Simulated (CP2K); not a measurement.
# C3H7BS (SMILES C=CBSC): a chain of runs, part 2 of 2

CP2K 2026.2.

## 4. The triplet: a geometry optimisation at AM1 (run 3)

Input file gas.inp:

```
&force_eval
 method QUICKSTEP
 &dft
  multiplicity 3
  uks T
  &qs
   method AM1
   eps_default 1.0E-10
   &se
    &coulomb
     cutoff [angstrom] 50
     rc_range [angstrom] 0
    &end coulomb
    &exchange
     cutoff [angstrom] 50
     rc_range [angstrom] 0
    &end exchange
   &end se
  &end qs
  ! cluster boundary conditions
  &poisson
   periodic NONE
   poisson_solver ANALYTIC
  &end poisson
  &scf
   scf_guess ATOMIC
   eps_scf 1.0E-07
   max_scf 80
   added_mos 2
   &diagonalization
    algorithm STANDARD
   &end diagonalization
   &mixing
    method DIRECT_P_MIXING
    alpha 0.4
   &end mixing
  &end scf
  ! extra output
  &print
   &moments
    periodic F
    reference COM
    max_moment 1
   &end moments
   &mulliken OFF
   &end mulliken
   &hirshfeld OFF
   &end hirshfeld
  &end print
 &end dft
 &subsys
  ! vacuum box
  &cell
   abc 14.1 15.9 13.9
   periodic NONE
  &end cell
  &coord
   C      5.749648    10.192570     8.248489
   C      5.827513     8.868654     8.122384
   B      6.845910     8.191931     7.213072
   S      6.897928     6.467370     7.196206
   C      8.175990     6.095374     6.040723
   H      6.415634    10.876588     7.702819
   H      5.018798    10.685158     8.904980
   H      5.160246     8.189564     8.669865
   H      7.583928     8.843211     6.541949
   H      8.437966     5.023412     6.192410
   H      9.081201     6.720368     6.203854
   H      7.825360     6.239548     4.995020
  &end coord
 &end subsys
&end force_eval
&motion
 &geo_opt
  optimizer BFGS
  max_iter 100
  max_force 4.5E-04
  rms_force 3.0E-04
 &end geo_opt
 &print
  &trajectory
   &each
    geo_opt 1
   &end each
  &end trajectory
  &forces ON
   &each
    geo_opt 1
   &end each
  &end forces
  &restart OFF
  &end restart
  &restart_history OFF
  &end restart_history
 &end print
&end motion
&global
 project_name gas
 run_type GEO_OPT
 print_level LOW
&end global
```

Command:

```
$ OMP_NUM_THREADS=1 cp2k.psmp gas.inp > gas.out
```

Output:

```text
CP2K| version string:                                       CP2K version 2026.2
 CP2K| Input file name                                                   gas.inp

 GLOBAL| Basis set file name                                           BASIS_SET
 GLOBAL| Potential file name                                           POTENTIAL
 GLOBAL| Coordinate file name                                      __STD_INPUT__
 GLOBAL| Method name                                                        CP2K
 GLOBAL| Project name                                                        gas
 GLOBAL| Run type                                                        GEO_OPT
 GLOBAL| FFT library                                                       FFTW3
 GLOBAL| Diagonalization library                                       ScaLAPACK
 GLOBAL| Global print level                                                  LOW
 GLOBAL| Total number of message passing processes                             1
 GLOBAL| Number of threads for this process                                    1
 GLOBAL| CPU model name                                                  UNKNOWN

 GENERATE|  Preliminary Number of Bonds generated:                             0
 GENERATE|  Achieved consistency in connectivity generation.

                                   2008 - 2015

 SEMIEMPIRICAL|                             Coulomb Integral cutoff/taper values
 SEMIEMPIRICAL| Cutoff [a.u.]                                             94.486
 SEMIEMPIRICAL| Taper  [a.u.]                                             94.486
 SEMIEMPIRICAL| Range  [a.u.]                                              0.000

 SEMIEMPIRICAL|                            Exchange Integral cutoff/taper values
 SEMIEMPIRICAL| Cutoff [a.u.]                                             94.486
 SEMIEMPIRICAL| Taper  [a.u.]                                             94.486
 SEMIEMPIRICAL| Range  [a.u.]                                              0.000

 TOTAL NUMBERS AND MAXIMUM NUMBERS

  Total number of            - Atomic kinds:                                   4
                             - Atoms:                                         12
                             - Shell sets:                                    17
                             - Shells:                                        17
                             - Primitive Cartesian functions:                102
                             - Cartesian basis functions:                     27
                             - Spherical basis functions:                     27

  Maximum angular momentum of the orbital basis functions:                     1

 SCF PARAMETERS         Density guess:                                    ATOMIC
                        --------------------------------------------------------
                        max_scf:                                              80
                        max_scf_history:                                       0
                        max_diis:                                              4
                        --------------------------------------------------------
                        eps_scf:                                        1.00E-07
                        eps_scf_history:                                0.00E+00
                        eps_diis:                                       1.00E-01
                        eps_eigval:                                     1.00E-05
                        --------------------------------------------------------
                        level_shift [a.u.]:                             0.000000
                        added MOs                                         2    2
                        --------------------------------------------------------
                        Mixing method:                           DIRECT_P_MIXING
                        --------------------------------------------------------
                        No outer SCF

 BFGS| Use rational function optimization for step estimation:                NO
 BFGS| Use model Hessian for initial guess:                                  YES
 BFGS| Restart Hessian:                                                       NO
 BFGS| Trust radius:                                                       0.472

 *******************************************************************************
 ***                     STARTING GEOMETRY OPTIMIZATION                      ***
 ***                                   BFGS                                  ***
 *******************************************************************************

 Extrapolation method: initial_guess

 Spin 1

 Number of electrons:                                                         15
 Number of occupied orbitals:                                                 15
 Number of molecular orbitals:                                                17

 Spin 2

 Number of electrons:                                                         13
 Number of occupied orbitals:                                                 13
 Number of molecular orbitals:                                                15

 Number of orbital functions:                                                 27
 Number of independent orbital functions:                                     27

 SCF WAVEFUNCTION OPTIMIZATION

  Step     Update method      Time    Convergence         Total energy    Change
  ------------------------------------------------------------------------------
     1 P_Mix/Diag. 0.40E+00    0.0     0.42380729       -19.8245713526 -1.98E+01
     2 P_Mix/Diag. 0.40E+00    0.0     0.26153329       -22.1941236237 -2.37E+00
     3 P_Mix/Diag. 0.40E+00    0.0     0.17809122       -23.9628498179 -1.77E+00
     4 P_Mix/Diag. 0.40E+00    0.0     0.11795304       -25.1565662345 -1.19E+00
     5 P_Mix/Diag. 0.40E+00    0.0     0.07688004       -25.9239694366 -7.67E-01
     6 DIIS/Diag.  0.60E-02    0.0     0.14394644       -26.4049191350 -4.81E-01
     7 P_Mix/Diag. 0.40E+00    0.0     0.04630602       -27.1786177020 -7.74E-01
     8 DIIS/Diag.  0.29E-02    0.0     0.03776074       -27.1804325767 -1.81E-03
     9 DIIS/Diag.  0.78E-02    0.0     0.01613788       -27.1856977237 -5.27E-03
    10 DIIS/Diag.  0.74E-02    0.0     0.01395600       -27.1846000225  1.10E-03
    11 DIIS/Diag.  0.74E-02    0.0     0.01040055       -27.1859220236 -1.32E-03
    12 DIIS/Diag.  0.72E-02    0.0     0.11771028       -27.1849325653  9.89E-04
    13 P_Mix/Diag. 0.40E+00    0.0     0.02235562       -27.1790969756  5.84E-03
    14 DIIS/Diag.  0.20E-02    0.0     0.02987085       -27.1801219188 -1.02E-03
    15 DIIS/Diag.  0.48E-02    0.0     0.02334072       -27.1841818752 -4.06E-03
    16 DIIS/Diag.  0.50E-02    0.0     0.00815880       -27.1819074155  2.27E-03
    17 DIIS/Diag.  0.49E-02    0.0     0.00137510       -27.1828939761 -9.87E-04
    18 DIIS/Diag.  0.49E-02    0.0     0.15798551       -27.1826951458  1.99E-04
    19 P_Mix/Diag. 0.40E+00    0.0     0.01232437       -27.1923898381 -9.69E-03
    20 DIIS/Diag.  0.11E-02    0.0     0.00820847       -27.1926757739 -2.86E-04
    21 DIIS/Diag.  0.24E-02    0.0     0.01038587       -27.1932095948 -5.34E-04
    22 DIIS/Diag.  0.27E-02    0.0     0.00605673       -27.1934492421 -2.40E-04
    23 DIIS/Diag.  0.27E-02    0.0     0.00096837       -27.1932976450  1.52E-04
    24 DIIS/Diag.  0.27E-02    0.0     0.04175854       -27.1933039009 -6.26E-06
    25 DIIS/Diag.  0.15E-02    0.0     0.01126827       -27.1934953890 -1.91E-04
    26 DIIS/Diag.  0.10E-02    0.0     0.01206302       -27.1938956197 -4.00E-04
    27 DIIS/Diag.  0.10E-02    0.0     0.01328106       -27.1942823249 -3.87E-04
    28 DIIS/Diag.  0.10E-02    0.0     0.01285810       -27.1946953923 -4.13E-04
    29 DIIS/Diag.  0.11E-02    0.0     0.00280450       -27.1950764048 -3.81E-04
    30 DIIS/Diag.  0.11E-02    0.0     0.00164775       -27.1951580178 -8.16E-05
    31 DIIS/Diag.  0.11E-02    0.0     0.00603812       -27.1951103380  4.77E-05
    32 DIIS/Diag.  0.10E-02    0.0     0.00040491       -27.1952828654 -1.73E-04
    33 DIIS/Diag.  0.10E-02    0.0     0.00645158       -27.1952912351 -8.37E-06
    34 DIIS/Diag.  0.10E-02    0.0     0.02947376       -27.1954749313 -1.84E-04
    35 DIIS/Diag.  0.11E-02    0.0     0.09751194       -27.1946249789  8.50E-04
    36 DIIS/Diag.  0.14E-02    0.0     0.00662616       -27.1975401664 -2.92E-03
    37 DIIS/Diag.  0.14E-02    0.0     0.13668566       -27.1977469704 -2.07E-04
    38 P_Mix/Diag. 0.40E+00    0.0     0.00611849       -27.1936357397  4.11E-03
    39 DIIS/Diag.  0.52E-03    0.0     0.01323275       -27.1937019204 -6.62E-05
    40 DIIS/Diag.  0.14E-02    0.0     0.03342320       -27.1941255676 -4.24E-04
    41 DIIS/Diag.  0.14E-02    0.0     0.02823754       -27.1930702328  1.06E-03
    42 DIIS/Diag.  0.13E-02    0.0     0.00636908       -27.1939964975 -9.26E-04
    43 DIIS/Diag.  0.13E-02    0.0     0.13689672       -27.1937989831  1.98E-04
    44 P_Mix/Diag. 0.40E+00    0.0     0.01010521       -27.1973905146 -3.59E-03
    45 DIIS/Diag.  0.80E-03    0.0     0.01498332       -27.1975568072 -1.66E-04
    46 DIIS/Diag.  0.17E-02    0.0     0.01256730       -27.1982181203 -6.61E-04
    47 DIIS/Diag.  0.22E-02    0.0     0.00230028       -27.1978119033  4.06E-04
    48 DIIS/Diag.  0.20E-02    0.0     0.00089305       -27.1978910918 -7.92E-05
    49 DIIS/Diag.  0.20E-02    0.0     0.05107875       -27.1979126630 -2.16E-05
    50 DIIS/Diag.  0.86E-03    0.0     0.01061804       -27.1989102206 -9.98E-04
    51 DIIS/Diag.  0.76E-03    0.0     0.00769715       -27.1989897278 -7.95E-05
    52 DIIS/Diag.  0.98E-03    0.0     0.00858942       -27.1990581584 -6.84E-05
    53 DIIS/Diag.  0.73E-03    0.0     0.00946240       -27.1989882239  6.99E-05
    54 DIIS/Diag.  0.32E-03    0.0     0.00632844       -27.1989472300  4.10E-05
    55 DIIS/Diag.  0.13E-03    0.0     0.00333382       -27.1989470218  2.08E-07
    56 DIIS/Diag.  0.12E-03    0.0     0.00058080       -27.1989485599 -1.54E-06
    57 DIIS/Diag.  0.11E-03    0.0     0.00071270       -27.1989493190 -7.59E-07
    58 DIIS/Diag.  0.91E-04    0.0     0.00051839       -27.1989504274 -1.11E-06
    59 DIIS/Diag.  0.79E-04    0.0     0.00036582       -27.1989512804 -8.53E-07
    60 DIIS/Diag.  0.76E-04    0.0     0.00049075       -27.1989517469 -4.67E-07
    61 DIIS/Diag.  0.71E-04    0.0     0.00094904       -27.1989514759  2.71E-07
    62 DIIS/Diag.  0.49E-04    0.0     0.00105619       -27.1989518303 -3.54E-07
    63 DIIS/Diag.  0.31E-04    0.0     0.00044707       -27.1989523457 -5.15E-07
    64 DIIS/Diag.  0.26E-04    0.0     0.00043333       -27.1989526230 -2.77E-07
    65 DIIS/Diag.  0.23E-04    0.0     0.00007677       -27.1989528413 -2.18E-07
    66 DIIS/Diag.  0.25E-04    0.0     0.00011837       -27.1989528726 -3.13E-08
    67 DIIS/Diag.  0.25E-04    0.0     0.00003898       -27.1989528766 -4.03E-09
    68 DIIS/Diag.  0.25E-04    0.0     0.00004814       -27.1989528809 -4.21E-09
    69 DIIS/Diag.  0.26E-04    0.0     0.00006277       -27.1989529077 -2.68E-08
    70 DIIS/Diag.  0.29E-04    0.0     0.00012784       -27.1989529352 -2.75E-08
    71 DIIS/Diag.  0.24E-04    0.0     0.00006373       -27.1989528849  5.03E-08
    72 DIIS/Diag.  0.25E-04    0.0     0.00004761       -27.1989529142 -2.93E-08
    73 DIIS/Diag.  0.24E-04    0.0     0.00002876       -27.1989528937  2.05E-08
    74 DIIS/Diag.  0.23E-04    0.0     0.00001176       -27.1989528813  1.24E-08
    75 DIIS/Diag.  0.24E-04    0.0     0.00022892       -27.1989528824 -1.10E-09
    76 DIIS/Diag.  0.17E-04    0.0     0.00033255       -27.1989528783  4.06E-09
    77 DIIS/Diag.  0.12E-04    0.0     0.00040836       -27.1989529115 -3.32E-08
    78 DIIS/Diag.  0.72E-05    0.0     0.00002773       -27.1989529840 -7.25E-08
    79 DIIS/Diag.  0.70E-05    0.0     0.00001215       -27.1989529873 -3.33E-09
    80 DIIS/Diag.  0.67E-05    0.0     0.00008603       -27.1989529885 -1.12E-09

  Leaving inner SCF loop after reaching    80 steps.

  Core-core repulsion energy [eV]:                           1785.05912932277874
  Core Hamiltonian energy [eV]:                             -1128.77921587851756
  Two-electron integral energy [eV]:                        -2792.80212741920104
  Electronic energy [eV]:                                   -2525.18027958811808

  Total energy [eV]:                                         -740.12115026533922

  Atomic reference energy [eV]:                               744.48268199194251
  Heat of formation [kcal/mol]:                               100.57931897055980

 *******************************************************************************
 *   ___                                                                       *
 *  /   \                                                                      *
 * [ABORT]                                                                     *
 *  \___/     SCF run NOT converged. To continue the calculation regardless,   *
 *    |             please set the keyword IGNORE_CONVERGENCE_FAILURE.         *
 *  O/|                                                                        *
 * /| |                                                                        *
 * / \                                                            qs_scf.F:702 *
 *******************************************************************************

 ===== Routine Calling Stack =====

            7 scf_env_do_scf
            6 qs_energies
            5 qs_forces
            4 cp_eval_at
            3 geoopt_bfgs
            2 cp_geo_opt
            1 CP2K

Program received signal SIGABRT: Process abort signal.

Backtrace for this error:
#0  0x560320dcf957 in ???
#1  0x560341684cac in __pthread_kill_implementation
#2  0x56034162bfb7 in raise
#3  0x560341615d37 in abort
#4  0x5603214a2d83 in ???
#5  0x5603214a4297 in ???
#6  0x5603223799ab in ???
#7  0x560322383c7b in ???
#8  0x5603221f555b in ???
#9  0x560321084d13 in ???
#10  0x560320e7a0cf in ???
#11  0x56032294f98b in ???
#12  0x5603236114c3 in ???
#13  0x56032294ed83 in ???
#14  0x560321756f57 in ???
#15  0x560321759d0b in ???
#16  0x560320e70db3 in ???
#17  0x560320e6ef13 in ???
#18  0x560341616573 in __libc_start_call_main
#19  0x560341616657 in __libc_start_main_impl
#20  0x560320e6f06f in ???
#21  0xffffffffffffffff in ???
```

It took 0.42 s on 1 thread of Arm Neoverse V1, shared host.

The iterations ended before the threshold was met.

## 5. Outcome

This closing draws on all 2 parts.

| quantity | value |
| --- | --- |
| run 1, AM1: total energy at the end | -27.34998 Eh |
| run 1, AM1: dipole moment | 1.10 D |
| run 1, AM1: heat of formation | 5.8 kcal/mol |
| triplet, run 2 | no result (not converged) |
| triplet, run 3 | no result (not converged) |

**Reading.** The optimisation (run 1, AM1) took 8 steps. 2 of the 3 runs did not end normally.
